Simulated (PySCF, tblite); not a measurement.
# C₅H₈BNO: geometry, infrared bands and NMR shifts

What infrared bands and NMR shifts should C₅H₈BNO (`C#[N+][BH2-]C(=C)CC=O`) show?

Programs: tblite 0.8.0 and PySCF 2.14.0, with density-fitted response routines of our own. Each step states its level of theory. These are calculated values for one molecule in the gas phase, unless marked as measured. Atoms are numbered from 0 throughout.

## Step 1: The starting structure

16 atoms, charge 0, multiplicity 1; geometry from: force field or distance geometry start.

Bonds of the start (Å): C0–N1 1.16, N1–B2 1.48, B2–C3 1.58, C3–C4 1.36, C3–C5 1.51, C5–C6 1.50, C6–O7 1.22, C0–H8 1.06, B2–H9 1.20, B2–H10 1.19, C4–H11 1.08, C4–H12 1.08, C5–H13 1.11, C5–H14 1.11, C6–H15 1.10.

## Step 2: Relaxing the molecule with GFN2-xTB

Job settings and geometry (Å):

```
{"job": {"kind": "relax", "xc": "GFN2-xTB", "basis": "xTB"}, "charge": 0, "multiplicity": 1}
C      2.480100     1.735400    -0.612800
N      1.666200     1.006200    -1.016500
B      0.650900     0.051600    -1.510300
C     -0.105000    -0.628600    -0.299000
C      0.578600    -1.444300     0.543700
C     -1.583700    -0.397700    -0.067900
C     -1.795300     0.491600     1.120600
O     -1.422300     1.657300     1.107900
H      3.208400     2.408500    -0.249400
H     -0.133900     0.653900    -2.191200
H      1.163500    -0.779800    -2.187000
H      0.081800    -1.928300     1.376000
H      1.634600    -1.630400     0.399800
H     -2.087700    -1.370400     0.094800
H     -2.053500     0.085500    -0.950800
H     -2.290500     0.098300     2.021100
```

Launch:

```bash
$ OMP_NUM_THREADS=1 python probes_run.py task.json out
```

This one command runs all jobs of the session in turn.

The program printed:

```text
step      E/eV     max force
  0    -622.88974    2.265
  1    -622.87146    4.946
  2    -622.98314    2.403
  3    -622.99098    1.856
  4    -623.03541    0.364
  5    -623.05029    0.346
  6    -623.07220    0.757
  7    -623.08244    0.478
  8    -623.08697    0.160
  9    -623.09049    0.247
 10    -623.09308    0.218
 11    -623.09454    0.099
 12    -623.09560    0.093
 13    -623.09668    0.160
 14    -623.09787    0.165
 15    -623.09903    0.105
 16    -623.10013    0.086
 17    -623.10128    0.133
 18    -623.10259    0.166
 19    -623.10418    0.124
 20    -623.10619    0.141
 21    -623.10891    0.156
 22    -623.11237    0.246
 23    -623.11602    0.250
 24    -623.11941    0.156
 25    -623.12263    0.154
 26    -623.12582    0.176
 27    -623.12898    0.219
 28    -623.13191    0.166
 29    -623.13451    0.127
 30    -623.13693    0.112
 31    -623.13938    0.166
 32    -623.14166    0.163
 33    -623.14349    0.168
 34    -623.14603    0.116
 35    -623.14919    0.165
 36    -623.15132    0.146
 37    -623.15433    0.135
 38    -623.15625    0.103
 39    -623.15761    0.106
 40    -623.15870    0.142
 41    -623.15977    0.103
 42    -623.16092    0.098
 43    -623.16219    0.098
 44    -623.16356    0.128
 45    -623.16475    0.138
 46    -623.16630    0.112
 47    -623.16776    0.096
 48    -623.16904    0.095
 49    -623.17009    0.088
 50    -623.17132    0.089
 51    -623.17283    0.119
 52    -623.17433    0.135
 53    -623.17545    0.114
 54    -623.17610    0.105
 55    -623.17700    0.110
 56    -623.17789    0.083
 57    -623.17927    0.046
 58    -623.17966    0.046
 59    -623.18011    0.051
 60    -623.18053    0.058
 61    -623.18113    0.066
 62    -623.18170    0.059
 63    -623.18226    0.059
 64    -623.18280    0.062
 65    -623.18334    0.059
 66    -623.18392    0.066
 67    -623.18443    0.079
 68    -623.18492    0.078
 69    -623.18560    0.070
 70    -623.18639    0.068
 71    -623.18714    0.077
 72    -623.18785    0.067
 73    -623.18854    0.085
 74    -623.18942    0.132
 75    -623.19033    0.086
 76    -623.19140    0.115
 77    -623.19199    0.085
 78    -623.19321    0.082
 79    -623.19468    0.115
 80    -623.19629    0.127
 81    -623.19775    0.139
 82    -623.19880    0.159
 83    -623.20018    0.099
 84    -623.20304    0.139
 85    -623.20615    0.236
 86    -623.20867    0.182
 87    -623.21015    0.287
 88    -623.21064    0.224
 89    -623.21202    0.072
 90    -623.21278    0.064
 91    -623.21364    0.055
 92    -623.21435    0.065
 93    -623.21530    0.130
 94    -623.21651    0.215
 95    -623.21795    0.178
 96    -623.21927    0.139
 97    -623.22027    0.109
 98    -623.22151    0.157
 99    -623.22279    0.169
100    -623.22347    0.105
101    -623.22382    0.055
102    -623.22418    0.064
103    -623.22474    0.132
104    -623.22542    0.132
105    -623.22595    0.097
106    -623.22632    0.063
107    -623.22655    0.169
108    -623.22706    0.073
109    -623.22781    0.107
110    -623.22853    0.145
111    -623.22925    0.129
112    -623.22982    0.072
113    -623.23027    0.052
114    -623.23068    0.045
115    -623.23110    0.041
116    -623.23158    0.070
117    -623.23222    0.088
118    -623.23294    0.132
119    -623.23382    0.076
120    -623.23483    0.085
121    -623.23618    0.098
122    -623.23759    0.098
123    -623.24057    0.136
124    -623.24444    0.345
125    -623.24673    0.234
126    -623.25244    0.248
127    -623.25488    0.188
128    -623.25763    0.233
129    -623.26095    0.287
130    -623.26581    0.182
131    -623.26997    0.368
132    -623.27544    0.199
133    -623.27864    0.319
134    -623.28345    0.210
135    -623.28914    0.290
136    -623.29332    0.286
137    -623.29922    0.427
138    -623.30573    0.222
139    -623.30863    0.517
140    -623.31111    0.243
141    -623.31219    0.249
142    -623.31370    0.168
143    -623.31469    0.202
144    -623.31584    0.120
145    -623.31721    0.088
146    -623.31818    0.122
147    -623.31861    0.090
148    -623.31901    0.080
149    -623.31934    0.072
150    -623.31961    0.072
151    -623.31988    0.076
152    -623.32010    0.066
153    -623.32027    0.074
154    -623.32040    0.066
155    -623.32053    0.058
156    -623.32070    0.059
157    -623.32092    0.044
158    -623.32111    0.038
159    -623.32121    0.027
160    -623.32127    0.019
161    -623.32131    0.016
162    -623.32134    0.014
163    -623.32137    0.013
164    -623.32139    0.011
165    -623.32140    0.009
```

Along the way: (not every step is listed) (the energy doesn't fall at every step)

```
step  energy from step 0 (eV)  largest force (eV/Å)
   0                   0.0000                2.2645
   1                   0.0183                4.9463
   2                  -0.0934                2.4031
   3                  -0.1012                1.8563
   4                  -0.1457                0.3637
   5                  -0.1606                0.3461
   6                  -0.1825                0.7568
   7                  -0.1927                0.4779
   8                  -0.1972                0.1604
  23                  -0.2263                0.2498
  38                  -0.2665                0.1034
  53                  -0.2857                0.1137
  68                  -0.2952                0.0778
  83                  -0.3104                0.0992
  98                  -0.3318                0.1571
 113                  -0.3405                0.0520
 128                  -0.3679                0.2327
 143                  -0.4250                0.2024
 158                  -0.4314                0.0381
 160                  -0.4315                0.0193
 161                  -0.4316                0.0160
 162                  -0.4316                0.0142
 163                  -0.4316                0.0127
 164                  -0.4316                0.0112
 165                  -0.4317                0.0091
```

Distances of close pairs at the start and the end, largest changes first:

```
  bond  before (Å)  after (Å)  change (Å)
 B2–C3       1.582      1.621      +0.040
 C3–C4       1.358      1.325      -0.032
C5–H14       1.111      1.089      -0.022
 C0–N1       1.165      1.146      -0.019
 C6–O7       1.224      1.206      -0.018
C5–H13       1.108      1.090      -0.017
 N1–B2       1.478      1.461      -0.017
 C3–C5       1.514      1.526      +0.012
```

The next job starts from the end point, and lists it.

## Step 3: Infrared spectrum with GFN2-xTB

Job settings and geometry (Å):

```
{"job": {"kind": "ir", "xc": "GFN2-xTB", "basis": "xTB"}, "charge": 0, "multiplicity": 1}
C      1.088729     2.236863    -0.689850
N      1.099077     1.173279    -1.117476
B      0.931036    -0.232599    -1.478828
C     -0.054420    -0.844251    -0.346110
C      0.155915    -1.999070     0.269397
C     -1.297271    -0.037231     0.019627
C     -0.887158     0.670936     1.265773
O     -0.421590     1.782126     1.327997
H      1.108289     3.217460    -0.307842
H      0.423435    -0.247745    -2.557043
H      2.013887    -0.720228    -1.474643
H     -0.530530    -2.413951     0.995216
H      1.020120    -2.600542     0.046095
H     -2.141220    -0.698258     0.218498
H     -1.544268     0.669996    -0.770779
H     -0.971630     0.052160     2.179035
```

The program printed:

```text
mode    cm-1     km/mol
  1      61.0      9.44
  2      82.0     10.74
  3     117.4     24.80
  4     150.5      2.76
  5     206.0     11.46
  6     251.7      3.68
  7     286.9      5.07
  8     344.0      1.32
  9     419.9      6.98
 10     485.5      4.85
 11     512.7     18.07
 12     622.4     23.50
 13     627.2     24.79
 14     686.4     12.04
 15     745.0      8.49
 16     799.7      6.28
 17     838.7     36.43
 18     893.1      0.65
 19     900.6     25.81
 20     937.0      5.06
 21     952.4      4.92
 22     968.6      6.28
 23    1031.8     45.38
 24    1049.0      6.92
 25    1115.5     60.49
 26    1159.1      2.84
 27    1189.1      9.32
 28    1213.1     25.46
 29    1380.3     18.36
 30    1415.7      2.15
 31    1460.8      1.37
 32    1676.3     11.18
 33    1747.7    281.11
 34    2239.4    156.12
 35    2433.4    142.69
 36    2478.5    131.36
 37    2776.5    106.49
 38    2985.0     22.83
 39    3013.1     20.19
 40    3046.0     72.13
 41    3121.4     32.55
 42    3351.3    156.19
```

The strongest bands and the atoms that carry them (share of the mass-weighted mode):

```
cm⁻¹  km/mol                                 atoms
1116    60.5  H14 29 %, C6 20 %, C5 15 %, H13 12 %
1748   281.1                      C6 60 %, O7 37 %
2239   156.1             N1 50 %, C0 39 %, H8 10 %
2433   142.7                               H9 92 %
2478   131.4                              H10 92 %
2776   106.5                              H15 94 %
3046    72.1                              H11 92 %
3351   156.2                      H8 85 %, C0 14 %
```

## Step 4: NMR shieldings: PBE0/pcSseg-1

Settings changed since step 3:

```diff
@@ -1,2 +1,2 @@
-{"job": {"kind": "ir", "xc": "GFN2-xTB", "basis": "xTB"}, "charge": 0, "multiplicity": 1}
+{"job": {"kind": "nmr", "xc": "PBE0", "basis": "pcSseg-1"}, "charge": 0, "multiplicity": 1}
 C      1.088729     2.236863    -0.689850
```

With the program's defaults for keys left out, this is: GIAO PBE0/pcSseg-1 NMR shielding, non-relativistic, gas phase.

The program printed:

```text
coarse grid: 13624 points
cycle   1  E = -349.4191077876  dE =  1.223e+00  |g| = 8.378e-01  |ddm| = 3.506e+00
cycle   2  E = -349.0480359127  dE =  3.711e-01  |g| = 1.606e+00  |ddm| = 1.877e+00
cycle   3  E = -349.5752537200  dE = -5.272e-01  |g| = 1.622e-01  |ddm| = 1.257e+00
cycle   4  E = -349.5807147034  dE = -5.461e-03  |g| = 6.695e-02  |ddm| = 1.838e-01
cycle   5  E = -349.5816433599  dE = -9.287e-04  |g| = 2.342e-02  |ddm| = 6.037e-02
cycle   6  E = -349.5817381755  dE = -9.482e-05  |g| = 1.209e-02  |ddm| = 2.052e-02
cycle   7  E = -349.5817684364  dE = -3.026e-05  |g| = 2.598e-03  |ddm| = 8.876e-03
cycle   8  E = -349.5817699431  dE = -1.507e-06  |g| = 5.532e-04  |ddm| = 2.780e-03
final grid: 132424 points
cycle   9  E = -349.6376402803  dE = -3.282e-05  |g| = 1.206e-02  |ddm| = 3.238e-02
cycle  10  E = -349.6375636189  dE =  7.666e-05  |g| = 2.337e-02  |ddm| = 2.348e-02
cycle  11  E = -349.6376688937  dE = -1.053e-04  |g| = 2.866e-03  |ddm| = 1.600e-02
cycle  12  E = -349.6376706155  dE = -1.722e-06  |g| = 8.768e-04  |ddm| = 2.227e-03
cycle  13  E = -349.6376707664  dE = -1.509e-07  |g| = 2.581e-04  |ddm| = 6.413e-04
cycle  14  E = -349.6376707803  dE = -1.381e-08  |g| = 4.943e-05  |ddm| = 2.041e-04
cycle  15  E = -349.6376707809  dE = -6.050e-10  |g| = 1.090e-05  |ddm| = 5.490e-05
converged SCF energy = -349.6376707809

GIAO shielding tensors (ppm)
atom      isotropic    diamagn.    paramagn.     s11        s22        s33       span
  0 C       72.848     263.264    -190.416    -12.180     -0.198    230.923    243.103
  1 N       39.998     328.579    -288.581   -131.889    -74.837    326.720    458.609
  2 B      131.208     188.562     -57.355    119.949    133.405    140.269     20.320
  3 C       45.809     261.679    -215.870    -84.325     45.869    175.884    260.209
  4 C       53.294     253.484    -200.190    -53.869     70.838    142.913    196.782
  5 C      130.868     253.451    -122.583    102.804    142.158    147.642     44.838
  6 C      -18.147     251.415    -269.562   -111.286    -36.625     93.469    204.755
  7 O     -278.764     404.165    -682.930   -790.688   -384.280    338.675   1129.363
  8 H       27.417      30.289      -2.872     22.475     24.418     35.358     12.883
  9 H       28.991      28.709       0.283     25.934     29.040     32.001      6.067
 10 H       29.160      29.312      -0.152     25.895     29.788     31.797      5.902
 11 H       26.215      31.938      -5.723     22.399     25.440     30.806      8.407
 12 H       26.040      31.439      -5.399     23.294     24.800     30.025      6.731
 13 H       28.227      32.098      -3.870     25.264     27.022     32.396      7.133
 14 H       28.382      33.143      -4.761     26.155     28.467     30.524      4.369
 15 H       22.035      30.407      -8.372     19.849     21.626     24.628      4.779
```

Wall time 34 s (1 thread of Arm Neoverse V1, shared host); peak memory 0.86 GiB.

The references, computed at this level on geometries of the same kind, shield at (ppm): 1H TMS 31.72, 13C TMS 186.9, 15N NH3 267.7, 17O H2O 336.1, 11B BF3·OEt2 100.1. Their shielding less the atom's gives the shift. The references are single molecules in the gas phase, so shifts against H2O, NH3, PH3, H3PO4 or CFCl3 are not on the usual liquid scales and can be off by tens of ppm. Atoms listed in one row are averaged.

```
   atoms                              environment  σ (ppm)  δ (ppm)  δ scaled to CDCl3
      C6                 aldehyde carbonyl carbon    -18.1    205.1              198.2
      C3          fully substituted alkene carbon     45.8    141.1              135.8
      C4                     terminal =CH2 carbon     53.3    133.6              128.5
      C0                    nitrilium-type carbon     72.8    114.1              109.4
      C5                  sp3 CH2 α to a carbonyl    130.9     56.1               52.8
     H15  hydrogen on an aldehyde carbonyl carbon    22.03     9.68               9.23
     H12       hydrogen on a terminal =CH2 carbon    26.04     5.68               5.46
     H11       hydrogen on a terminal =CH2 carbon    26.22     5.50               5.29
      H8      hydrogen on a nitrilium-type carbon    27.42     4.30               4.16
H13, H14   hydrogen on an sp3 CH2 α to a carbonyl    28.30     3.41               3.32
 H9, H10       hydrogen on a boron bonded to C, N    29.08     2.64                  –
      N1         donor nitrogen of a Lewis adduct     40.0    227.7                  –
      B2                boron bonded to C, N, 2 H    131.2    -31.1                  –
      O7                          aldehyde oxygen   -278.8    614.8                  –
```

The scaled column applies a straight-line fit of computed shieldings to shifts measured in CDCl3 (root-mean-square error 0.16 ppm for H, 1.9 ppm for C).

The run also stored atomic charges by several schemes (e):

```
atoms  Mulliken    IAO  Hirshfeld  ESP fit
   C0      0.25   0.08       0.16    -0.01
   N1     -0.21   0.05       0.01     0.09
   B2      0.20  -0.27      -0.04    -0.20
   C3     -0.48  -0.05      -0.05     0.26
   C4     -0.09  -0.33      -0.11    -0.62
   C5     -0.17  -0.32      -0.09    -0.39
   C6      0.26   0.28       0.14     0.49
   O7     -0.41  -0.43      -0.23    -0.49
```

Mayer bond orders: C0–N1 2.59, N1–B2 0.73, B2–C3 0.81, C3–C4 1.97, C3–C5 0.98, C5–C6 0.98, C6–O7 1.93.

Orbitals, density, ELF and potential are computed afterwards from the orbital file.

Frontier orbitals at PBE0/pcSseg-1, with the share of their density that lies nearest to each atom:

```
orbital  energy (eV)                                   lies on
   HOMO        -6.88                 C4 32 %; C3 23 %; O7 11 %
   LUMO        -1.17  C0, C6 about 20 % each; O7 15 %; N1 14 %
```

ELF in a plane through or near 8 of the atoms.

Ten even steps from '0' (0.00) to '9' (1.00):
```
0000000000000000000000000000
0000000000000000000000000000
0000000000000121000000000000
0000000000005999610000000000
0000000000007999810000000000
0000000354006999710000000000
0000001798302686345431000000
0000001688513532787753100000
0000002541476854835865300000
0000069992685531587528840000
0000189997455310156279981000
0000069993001321101599991000
0000001200025237784006820000
0000000000388438588200000000
0000000002899657786200000000
0000000001798435663100000000
0000000000121002220000000000
0000000000000000000000000000
0000000000000000000000000000
0000000000000000000000000000
```
The map spans 11.8 Å across and 10.0 Å up, centred on the molecule. Atoms in the plane (x, y in Å): C0 (2.5, 0.2), N1 (1.7, 0.9), C4 (-1.9, 0.6), C6 (0.0, -1.8), O7 (1.1, -2.0), H8 (3.3, -0.5), H10 (0.3, 2.4), H11 (-2.7, -0.2).

log10 of the density (e/Å³) in the same plane.

Ten even steps from '0' (-4.0) to '9' (1.7):
```
0000000000000000000000000000
0000000000001111100000000000
0000000000012222211000000000
0000000011223444332100000000
0000001223334566543210000000
0000012344445676544332100000
0000123455545666665543210000
0000134566656666677654321000
0001234678776666787765432000
0001245677777655677976542100
0001245776666654566777643100
0001234555455655555666542100
0000123333456777765444431000
0000011233567987876433210000
0000000123566667775431000000
0000000123455556654320000000
0000000012333344443200000000
0000000000112222211000000000
0000000000000000000000000000
0000000000000000000000000000
```
The map spans 11.8 Å across and 10.0 Å up, centred on the molecule. Atoms in the plane (x, y in Å): C0 (2.5, 0.2), N1 (1.7, 0.9), C4 (-1.9, 0.6), C6 (0.0, -1.8), O7 (1.1, -2.0), H8 (3.3, -0.5), H10 (0.3, 2.4), H11 (-2.7, -0.2).

On the surface of density 0.002 e/bohr³ the electrostatic potential runs from -1.18 V near O7 to 2.68 V near H8.

## Step 5: Outcome

```
                                                              quantity                                   value
                             strongest single infrared mode (GFN2-xTB)                   1748 cm⁻¹, 281 km/mol
                                          zero-point energy (GFN2-xTB)                           74.0 kcal/mol
                                13C shifts against TMS (PBE0/pcSseg-1)    205.1, 141.1, 133.6, 114.1, 56.1 ppm
1H shifts against TMS (PBE0/pcSseg-1, means over atoms taken as alike)  9.68, 5.68, 5.50, 4.30, 3.41, 2.64 ppm
                                15N shifts against NH3 (PBE0/pcSseg-1)                               227.7 ppm
                           11B shifts against BF3·OEt2 (PBE0/pcSseg-1)                               -31.1 ppm
                                17O shifts against H2O (PBE0/pcSseg-1)                               614.8 ppm
                                 surface potential, least and greatest                      -1.18 V and 2.68 V
```

Relaxing lowered the energy by 0.432 eV in 165 steps; the close pair that moved most is B2–C3, from 1.582 to 1.621 Å. No mode is imaginary among the 42: a minimum at this level. The strongest single mode, at 1748 cm⁻¹, moves mainly C6 and O7. Unscaled tight-binding wavenumbers are off by several per cent, some by more. Its intensities can rank the bands wrongly. The most deshielded carbon is C6 (aldehyde carbonyl carbon), at 205.1 ppm: the double bond to the heteroatom, with no lone-pair donor beside it, deshields it most. H15 (hydrogen on an aldehyde carbonyl carbon) lies farthest downfield among hydrogen, at 9.68 ppm; the C=O anisotropy and electron withdrawal place aldehyde protons far downfield. At PBE0/pcSseg-1: The widest tensor belongs to O7: span 1129 ppm, with a paramagnetic part of -683 ppm. By nearest atom (PBE0/pcSseg-1), the HOMO sits on C4 32 %; C3 23 % and the LUMO on C0, C6 about 20 % each; O7 15 %.
